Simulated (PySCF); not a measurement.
# SnH3 (SMILES [SnH3]): NEVPT2(3,3)/SBKJC (core potential)

Aim: the energy change on altering one bond length of SnH3 at NEVPT2(3,3)/SBKJC (core potential), from 2 runs. The job is set up through a Python script.

The results are computed with PySCF 2.14.0.

6 further runs of the same task are left out: 6 set aside as unsound or not needed.

**1. The structure to begin with**

SnH3: 4 atoms, total charge 0, spin state doublet. SMILES: `[SnH3]`. The coordinates come from a PBE0-D4/def2-TZVP relaxation.

Bond lengths: Sn1–H2 1.715 Å, Sn1–H3 1.715 Å, Sn1–H4 1.715 Å. Angles: H2–Sn1–H3 109.6°, H2–Sn1–H4 109.6°, H3–Sn1–H4 109.6°.

**2. The energy at NEVPT2(3,3)/SBKJC (core potential)**

The input, calc.py:

```python
# [SnH3]
import numpy
from pyscf import gto, scf, mp, mcscf, mrpt

mol = gto.M(
    atom='Sn 0.280200 -0.211600 -0.271700; H 1.055200 0.011000 1.241700; H -1.125000 -1.172200 -0.064000; H -0.154900 1.312500 -0.926300',
    basis='sbkjc',
    max_memory=1860,
    ecp={'Sn': 'sbkjc'},
    spin=1,
    verbose=4,
)

mf = mol.ROHF()
mf.conv_tol = 1e-10
mf.kernel()
if not mf.converged:
    mf = mf.newton().run(mf.mo_coeff, mf.mo_occ)

pt = mp.MP2(scf.addons.convert_to_uhf(mf)).run()
noons, natorbs = mcscf.addons.make_natural_orbitals(pt)
print('natural occupations', numpy.round(noons[:40], 4))
cas = mcscf.CASSCF(mf, 3, 3)
cas.fix_spin_(ss=0.75)
cas.natorb = True
cas.kernel(natorbs)
e_pt2 = mrpt.NEVPT(cas).kernel()
energy = cas.e_tot + e_pt2
print('E = %.10f Eh' % energy)
```

On the command line:

```
OMP_NUM_THREADS=1 python calc.py
```

Output:

```text
PySCF version 2.14.0

[INPUT] num. atoms = 4
[INPUT] num. electrons = 7
[INPUT] charge = 0
[INPUT] spin (= nelec alpha-beta = 2S) = 1
[INPUT] symmetry False subgroup None
[INPUT] Mole.unit = angstrom
[INPUT] Symbol           X                Y                Z      unit          X                Y                Z       unit  Magmom
[INPUT]  1 Sn     0.280200000000  -0.211600000000  -0.271700000000 AA    0.529501260103  -0.399866047958  -0.513438588044 Bohr   0.0
[INPUT]  2 H      1.055200000000   0.011000000000   1.241700000000 AA    1.994039006641   0.020786987370   2.346472928872 Bohr   0.0
[INPUT]  3 H     -1.125000000000  -1.172200000000  -0.064000000000 AA   -2.125941890136  -2.215136963215  -0.120942471972 Bohr   0.0
[INPUT]  4 H     -0.154900000000   1.312500000000  -0.926300000000 AA   -0.292718576695   2.480265538492  -1.750453309185 Bohr   0.0

[... 40 lines left out ...]
converged SCF energy = -4.94604855997811
[... 33 lines left out ...]
sorting_mo_energy = False
[... 32 lines left out ...]
1-step CASSCF converged in   9 macro (116 JK  29 micro) steps
[... 2 lines left out ...]
Natural orbital (expansion on meta-Lowdin AOs) in CAS space
[... 13 lines left out ...]
CASSCF energy = -4.96223479782622
[... 2 lines left out ...]
******** <class 'pyscf.mrpt.nevpt2.NEVPT'> ********
NEVPT2 (2e+1e, 3o), ncore = 2, nvir = 9
root = 0
Natural occ [1.97160594 1.00061405 0.02778   ]
Natural orbital (expansion on meta-Lowdin AOs) in CAS space
               #1        #2        #3
0 Sn 5s         -0.30690  -0.38308  -0.34687
0 Sn 6s          0.00360  -0.10750  -0.11311
0 Sn 5px         0.06318  -0.54641   0.20318
[... 10 lines of this table left out ...]
3 H 2s          -0.00461  -0.00069  -0.20942
<CAS-nat-orb|mo-hf>  3      1       -0.40961654
<CAS-nat-orb|mo-hf>  3      3       -0.87878967
<CAS-nat-orb|mo-hf>  4      4        0.99997611
<CAS-nat-orb|mo-hf>  5      6       -0.46036340
<CAS-nat-orb|mo-hf>  5      7       -0.41978883
<CAS-nat-orb|mo-hf>  5      8       -0.42975872
<CAS-nat-orb|mo-hf>  5      9        0.45175719
Sr    (-1)',   E = -0.00048121720891
Si    (+1)',   E = -0.00006605459835
Sijrs (0)  ,   E = -0.01880949888558
Sijr  (+1) ,   E = -0.00254286622472
Srsi  (-1) ,   E = -0.00476406462884
Srs   (-2) ,   E = -0.00158789593252
Sij   (+2) ,   E = -0.00021491132608
Sir   (0)' ,   E = -0.00202082033489
Nevpt2 Energy = -0.030487329139896
E = -4.9927221270 Eh
```

Wall time 1.2 s (1 thread of Arm Neoverse V2, shared host); peak memory 0.12 GiB.

**3. The distorted shape, same level**

The input, calc.py:

```python
import numpy
from pyscf import gto, scf, mp, mcscf, mrpt

mol = gto.M(
    atom='''
Sn       0.982822       0.268715      -0.375553
H        1.757822       0.491315       1.137847
H       -1.125000      -1.172200      -0.064000
H        0.547722       1.792815      -1.030153
''',
    basis='sbkjc',
    max_memory=1860,
    spin=1,
    ecp={'Sn': 'sbkjc'},
    verbose=3,
)

mf = mol.ROHF()
mf.conv_tol = 1e-10
mf.kernel()
if not mf.converged:
    mf = mf.newton().run(mf.mo_coeff, mf.mo_occ)

pt = mp.MP2(scf.addons.convert_to_uhf(mf)).run()
noons, natorbs = mcscf.addons.make_natural_orbitals(pt)
print('natural occupations', numpy.round(noons[:40], 4))
cas = mcscf.CASSCF(mf, 3, 3)
cas.fix_spin_(ss=0.75)
cas.natorb = True
cas.kernel(natorbs)
e_pt2 = mrpt.NEVPT(cas).kernel()
e_tot = cas.e_tot + e_pt2
print('E = %.10f Eh' % e_tot)
```

On the command line:

```
OMP_NUM_THREADS=1 python calc.py
```

Output:

```text
converged SCF energy = -4.86971681780834
E(UMP2) = -4.92084928006695  E_corr = -0.0511324622586045
E(SCS-UMP2) = -4.92940922996009  E_corr = -0.0596924121517462
natural occupations [1.9891e+00 1.9816e+00 1.9572e+00 1.0001e+00 3.8600e-02 1.3600e-02
 1.1900e-02 2.0000e-03 2.0000e-03 1.5000e-03 8.0000e-04 7.0000e-04
 7.0000e-04 2.0000e-04]
CASSCF energy = -4.90830455957402
CASCI E = -4.90830455957402  E(CI) = -1.91461715040391  S^2 = 0.7500000
Sr    (-1)',   E = -0.00056522659032
Si    (+1)',   E = -0.00016344804687
Sijrs (0)  ,   E = -0.01820549470765
Sijr  (+1) ,   E = -0.00304116793981
Srsi  (-1) ,   E = -0.00539048270261
Srs   (-2) ,   E = -0.00137211789934
Sij   (+2) ,   E = -0.00037451021051
Sir   (0)' ,   E = -0.00232462870724
Nevpt2 Energy = -0.031437076804351
E = -4.9397416364 Eh
```

It took 0.8 s on 1 thread of Arm Neoverse V2, shared host; peak memory 0.12 GiB.

**4. Summary of results**

At NEVPT2(3,3)/SBKJC (core potential):

| quantity | value |
| --- | --- |
| first shape: total energy | -4.99272 Eh |
| first shape: dipole moment (Hartree–Fock density) | 0.37 D |
| distorted shape: total energy | -4.93974 Eh |
| distorted shape: dipole moment (Hartree–Fock density) | 1.98 D |
| energy change with the Sn1–H3 bond stretched from 1.715 to 2.572 Å | 1.442 eV |

With the Sn1–H3 bond stretched from 1.715 to 2.572 Å the energy rises by 1.44 eV (139 kJ/mol). The first shape isn't relaxed at this level, so the change isn't measured from a minimum. Mulliken charges (distorted shape) of the mean-field density run from -0.15 on H2 to +0.42 on Sn1.
